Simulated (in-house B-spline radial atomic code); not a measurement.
# Te³⁹⁺: excited configurations in jj coupling

Aim: the energies of several excited configurations of Te³⁹⁺ above a reference configuration, each from its own self-consistent run.

The numbers are computed with in-house B-spline radial atomic code version 1 (Dirac-Hartree-Fock, average of configuration, Fermi nucleus, basis-set limit), except any that are marked as measured or tabulated.

## (1) The atom as given

- element: tellurium (Z = 52)
- charge: +39
- electrons: 13
- configuration: 1s2 2s2 2p6 3s2 3p-1
- Hamiltonian: Dirac-Coulomb
- nucleus: Fermi, rms radius 4.742 fm

In configurations, a minus sign after the shell means j = l − 1/2 and a plus sign j = l + 1/2; the count of electrons follows.

Input settings:

```ini
Z = 52
electrons = 13.0
configuration = 1s2 2s2 2p6 3s2 3p-1
hamiltonian = dirac
method = hf
spin_polarised = False
nucleus = fermi
rms_radius = 4.7423
mass_number = 130
atomic_mass = 129.906222745
speed_of_light = 137.035999084
```

From the earlier run of the reference: total energy -5454.535270 hartree. Levels, eight at most:

| orbital | occupation | energy (eV) | <r> (bohr) |
| --- | --- | --- | --- |
| 1s1/2 | 2 | -34420.3 | 0.02779 |
| 2s1/2 | 2 | -7290.57 | 0.1172 |
| 2p1/2 | 2 | -6989.03 | 0.09904 |
| 2p3/2 | 4 | -6699.34 | 0.1043 |
| 3s1/2 | 2 | -2879.04 | 0.2857 |
| 3p1/2 | 1 | -2791.10 | 0.2712 |

## (2) Configuration 1s2 2s2 2p6 3s2 6g+1

Changes to the settings of step 1:

```diff
@@ -2,3 +2,3 @@
 electrons = 13.0
-configuration = 1s2 2s2 2p6 3s2 3p-1
+configuration = 1s2 2s2 2p6 3s2 6g+1
 hamiltonian = dirac
```

Main fields of the result record, rounded:

```text
{
  "status": "converged",
  "iterations": 7,
  "energy [hartree]": {"total": -5374.25742043, "kinetic": 5743.81989694, "nuclear": -11658.9090711, "coulomb": 635.274353879, "exact_exchange": -94.4426001648},
  "breit [hartree]": {"gaunt": 4.655348, "retardation": -0.4115726, "frequency_dependence": -0.04424312},
  "qed [hartree]": {"self_energy": 3.840183, "uehling": -0.5186841, "wichmann_kroll": 0.01148341},
  "recoil [hartree]": 0.01771181,
  "total_with_corrections [hartree]": -5366.70719458,
  "orbitals [hartree, bohr; first row names the columns]": [
    ["name", "occ", "eps", "<r>"],
    ["1s1/2", 2.0, -1268.6676, 0.027782],
    ["2s1/2", 2.0, -270.91563, 0.11697],
    ["2p1/2", 2.0, -259.80698, 0.098927],
    ["2p3/2", 4.0, -249.30731, 0.10416],
    ["3s1/2", 2.0, -107.56804, 0.28413],
    ["6g9/2", 1.0, -22.279901, 1.0953]
  ],
  "sum_r [bohr^k]": {"-1": 224.2136, "1": 2.567555, "2": 1.645171},
  "energy_minus_base [hartree]": 80.2778501,
  "energy_minus_base_with_corrections [hartree]": 80.1770779
}
```

Wall time 0.38 s (1 thread, shared host).

energy_minus_base is the energy less that of the reference run.

## (3) Configuration 1s2 2s2 2p-2 2p+3 3s2 3p-1 6p-1

Changes to the settings of step 2:

```diff
@@ -2,3 +2,3 @@
 electrons = 13.0
-configuration = 1s2 2s2 2p6 3s2 6g+1
+configuration = 1s2 2s2 2p-2 2p+3 3s2 3p-1 6p-1
 hamiltonian = dirac
```

From the record:

```text
{
  "status": "converged",
  "iterations": 11,
  "energy [hartree]": {"total": -5232.32890265, "kinetic": 5608.73647071, "nuclear": -11341.8273486, "coulomb": 584.450161569, "exact_exchange": -83.6881862889},
  "breit [hartree]": {"gaunt": 4.444598, "retardation": -0.379509, "frequency_dependence": -0.03309853},
  "qed [hartree]": {"self_energy": 3.831474, "uehling": -0.5199491, "wichmann_kroll": 0.0115107},
  "recoil [hartree]": 0.01749796,
  "total_with_corrections [hartree]": -5224.9563789,
  "orbitals [hartree, bohr; first row names the columns]": [
    ["name", "occ", "eps", "<r>"],
    ["1s1/2", 2.0, -1274.5215, 0.027768],
    ["2s1/2", 2.0, -273.87906, 0.11647],
    ["2p1/2", 2.0, -263.95009, 0.09823],
    ["2p3/2", 3.0, -253.22243, 0.10345],
    ["3s1/2", 2.0, -108.78144, 0.28209],
    ["3p1/2", 1.0, -105.42633, 0.26881],
    ["6p1/2", 1.0, -24.209047, 1.2346]
  ],
  "sum_r [bohr^k]": {"-1": 218.1159, "1": 2.862883, "2": 2.074021},
  "energy_minus_base [hartree]": 222.206368,
  "energy_minus_base_with_corrections [hartree]": 221.927894
}
```

Run time: 0.46 s. Hardware: 1 thread, shared host.

## (4) Configuration 1s2 2s2 2p6 3s2 5d+1

Changes to the settings of step 3:

```diff
@@ -2,3 +2,3 @@
 electrons = 13.0
-configuration = 1s2 2s2 2p-2 2p+3 3s2 3p-1 6p-1
+configuration = 1s2 2s2 2p6 3s2 5d+1
 hamiltonian = dirac
```

From the record:

```text
{
  "status": "converged",
  "iterations": 7,
  "energy [hartree]": {"total": -5384.98634598, "kinetic": 5754.65521253, "nuclear": -11686.0010236, "coulomb": 640.951399318, "exact_exchange": -94.591934183},
  "breit [hartree]": {"gaunt": 4.661077, "retardation": -0.4134697, "frequency_dependence": -0.04425269},
  "qed [hartree]": {"self_energy": 3.839999, "uehling": -0.5186339, "wichmann_kroll": 0.0114823},
  "recoil [hartree]": 0.01772038,
  "total_with_corrections [hartree]": -5377.43242403,
  "orbitals [hartree, bohr; first row names the columns]": [
    ["name", "occ", "eps", "<r>"],
    ["1s1/2", 2.0, -1268.1411, 0.027782],
    ["2s1/2", 2.0, -270.4456, 0.117],
    ["2p1/2", 2.0, -259.31231, 0.098949],
    ["2p3/2", 4.0, -248.83288, 0.10418],
    ["3s1/2", 2.0, -107.24413, 0.28434],
    ["5d5/2", 1.0, -33.00918, 0.83368]
  ],
  "sum_r [bohr^k]": {"-1": 224.7346, "1": 2.306542, "2": 1.083835},
  "energy_minus_base [hartree]": 69.5489245,
  "energy_minus_base_with_corrections [hartree]": 69.4518485
}
```

Run time: 0.32 s. Hardware: 1 thread, shared host.

## (5) Run with 1s2 2s2 2p-2 2p+3 3s2 3p+1 6s1

Changes to the settings of step 4:

```diff
@@ -2,3 +2,3 @@
 electrons = 13.0
-configuration = 1s2 2s2 2p6 3s2 5d+1
+configuration = 1s2 2s2 2p-2 2p+3 3s2 3p+1 6s1
 hamiltonian = dirac
```

From the record:

```text
{
  "status": "converged",
  "iterations": 7,
  "energy [hartree]": {"total": -5229.96618968, "kinetic": 5600.51845085, "nuclear": -11329.906172, "coulomb": 583.015599405, "exact_exchange": -83.594067958},
  "breit [hartree]": {"gaunt": 4.39744, "retardation": -0.3781676, "frequency_dependence": -0.03616504},
  "qed [hartree]": {"self_energy": 3.841979, "uehling": -0.5204255, "wichmann_kroll": 0.0115204},
  "recoil [hartree]": 0.0175612,
  "total_with_corrections [hartree]": -5222.63244676,
  "orbitals [hartree, bohr; first row names the columns]": [
    ["name", "occ", "eps", "<r>"],
    ["1s1/2", 2.0, -1274.7514, 0.027767],
    ["2s1/2", 2.0, -274.00327, 0.11644],
    ["2p1/2", 2.0, -263.87753, 0.098269],
    ["2p3/2", 3.0, -253.44023, 0.10335],
    ["3s1/2", 2.0, -108.8453, 0.282],
    ["3p3/2", 1.0, -103.0395, 0.27496],
    ["6s1/2", 1.0, -24.22953, 1.2389]
  ],
  "sum_r [bohr^k]": {"-1": 217.8866, "1": 2.872887, "2": 2.079286},
  "energy_minus_base [hartree]": 224.569081,
  "energy_minus_base_with_corrections [hartree]": 224.251826
}
```

Run time: 0.3 s. Hardware: 1 thread, shared host.

## (6) Configuration 1s2 2s2 2p6 3s2 3d-1

Changes to the settings of step 5:

```diff
@@ -2,3 +2,3 @@
 electrons = 13.0
-configuration = 1s2 2s2 2p-2 2p+3 3s2 3p+1 6s1
+configuration = 1s2 2s2 2p6 3s2 3d-1
 hamiltonian = dirac
```

From the record:

```text
{
  "status": "converged",
  "iterations": 7,
  "energy [hartree]": {"total": -5446.66707816, "kinetic": 5817.32765968, "nuclear": -11843.0739098, "coulomb": 674.626935266, "exact_exchange": -95.5477632856},
  "breit [hartree]": {"gaunt": 4.710937, "retardation": -0.4216345, "frequency_dependence": -0.04410593},
  "qed [hartree]": {"self_energy": 3.836575, "uehling": -0.5183117, "wichmann_kroll": 0.01147522},
  "recoil [hartree]": 0.01768977,
  "total_with_corrections [hartree]": -5439.07445337,
  "orbitals [hartree, bohr; first row names the columns]": [
    ["name", "occ", "eps", "<r>"],
    ["1s1/2", 2.0, -1265.0822, 0.027782],
    ["2s1/2", 2.0, -267.60027, 0.11714],
    ["2p1/2", 2.0, -256.51819, 0.099132],
    ["2p3/2", 4.0, -245.89357, 0.10432],
    ["3s1/2", 2.0, -105.45185, 0.28609],
    ["3d3/2", 1.0, -94.708571, 0.24192]
  ],
  "sum_r [bohr^k]": {"-1": 227.7552, "1": 1.719463, "2": 0.3649209},
  "energy_minus_base [hartree]": 7.86819232,
  "energy_minus_base_with_corrections [hartree]": 7.80981914
}
```

Wall time 0.27 s (1 thread, shared host).

## (7) Configuration 1s2 2s2 2p6 3s2 3p+1

Changes to the settings of step 6:

```diff
@@ -2,3 +2,3 @@
 electrons = 13.0
-configuration = 1s2 2s2 2p6 3s2 3d-1
+configuration = 1s2 2s2 2p6 3s2 3p+1
 hamiltonian = dirac
```

From the record:

```text
{
  "status": "converged",
  "iterations": 7,
  "energy [hartree]": {"total": -5451.9324158, "kinetic": 5822.90228939, "nuclear": -11849.8105409, "coulomb": 670.882308005, "exact_exchange": -95.9064722909},
  "breit [hartree]": {"gaunt": 4.738203, "retardation": -0.4286965, "frequency_dependence": -0.04689139},
  "qed [hartree]": {"self_energy": 3.84276, "uehling": -0.5183201, "wichmann_kroll": 0.01147592},
  "recoil [hartree]": 0.01778905,
  "total_with_corrections [hartree]": -5444.31609497,
  "orbitals [hartree, bohr; first row names the columns]": [
    ["name", "occ", "eps", "<r>"],
    ["1s1/2", 2.0, -1265.1093, 0.027786],
    ["2s1/2", 2.0, -268.01673, 0.11714],
    ["2p1/2", 2.0, -256.75706, 0.099085],
    ["2p3/2", 4.0, -246.38263, 0.10431],
    ["3s1/2", 2.0, -105.84634, 0.28561],
    ["3p3/2", 1.0, -99.96711, 0.27895]
  ],
  "sum_r [bohr^k]": {"-1": 227.8847, "1": 1.755416, "2": 0.3864876},
  "energy_minus_base [hartree]": 2.60285468,
  "energy_minus_base_with_corrections [hartree]": 2.56817754
}
```

Run time: 0.22 s. Hardware: 1 thread, shared host.

## (8) Energies above the reference

| net move | configuration | energy above the reference (eV) | with Breit, QED, recoil (eV) | largest <r> (bohr) |
| --- | --- | --- | --- | --- |
| 3p1/2 → 3p3/2 | 1s2 2s2 2p6 3s2 3p+1 | 70.827 | 69.884 | 0.286 |
| 3p1/2 → 3d3/2 | 1s2 2s2 2p6 3s2 3d-1 | 214.10 | 212.52 | 0.286 |
| 3p1/2 → 5d5/2 | 1s2 2s2 2p6 3s2 5d+1 | 1892.52 | 1889.88 | 0.834 |
| 3p1/2 → 6g9/2 | 1s2 2s2 2p6 3s2 6g+1 | 2184.47 | 2181.73 | 1.10 |
| 2p3/2 → 6p1/2 | 1s2 2s2 2p-2 2p+3 3s2 3p-1 6p-1 | 6046.54 | 6038.97 | 1.23 |
| 2p3/2, 3p1/2 → 3p3/2, 6s | 1s2 2s2 2p-2 2p+3 3s2 3p+1 6s1 | 6110.84 | 6102.20 | 1.24 |

**Reading.** The lowest of them is 3p1/2 → 3p3/2 at 70.827 eV and the highest 2p3/2, 3p1/2 → 3p3/2, 6s at 6110.84 eV. 2 of them lie more than 2 % above the ionisation threshold that Koopmans' theorem gives (2791.10 eV), where such states can decay by emitting an electron. Two partly filled shells share a symmetry and can mix in the average, which may lower the energy, for: 2p3/2 → 6p1/2; 2p3/2, 3p1/2 → 3p3/2, 6s. These are averages over configurations, without correlation, not spectroscopic levels.
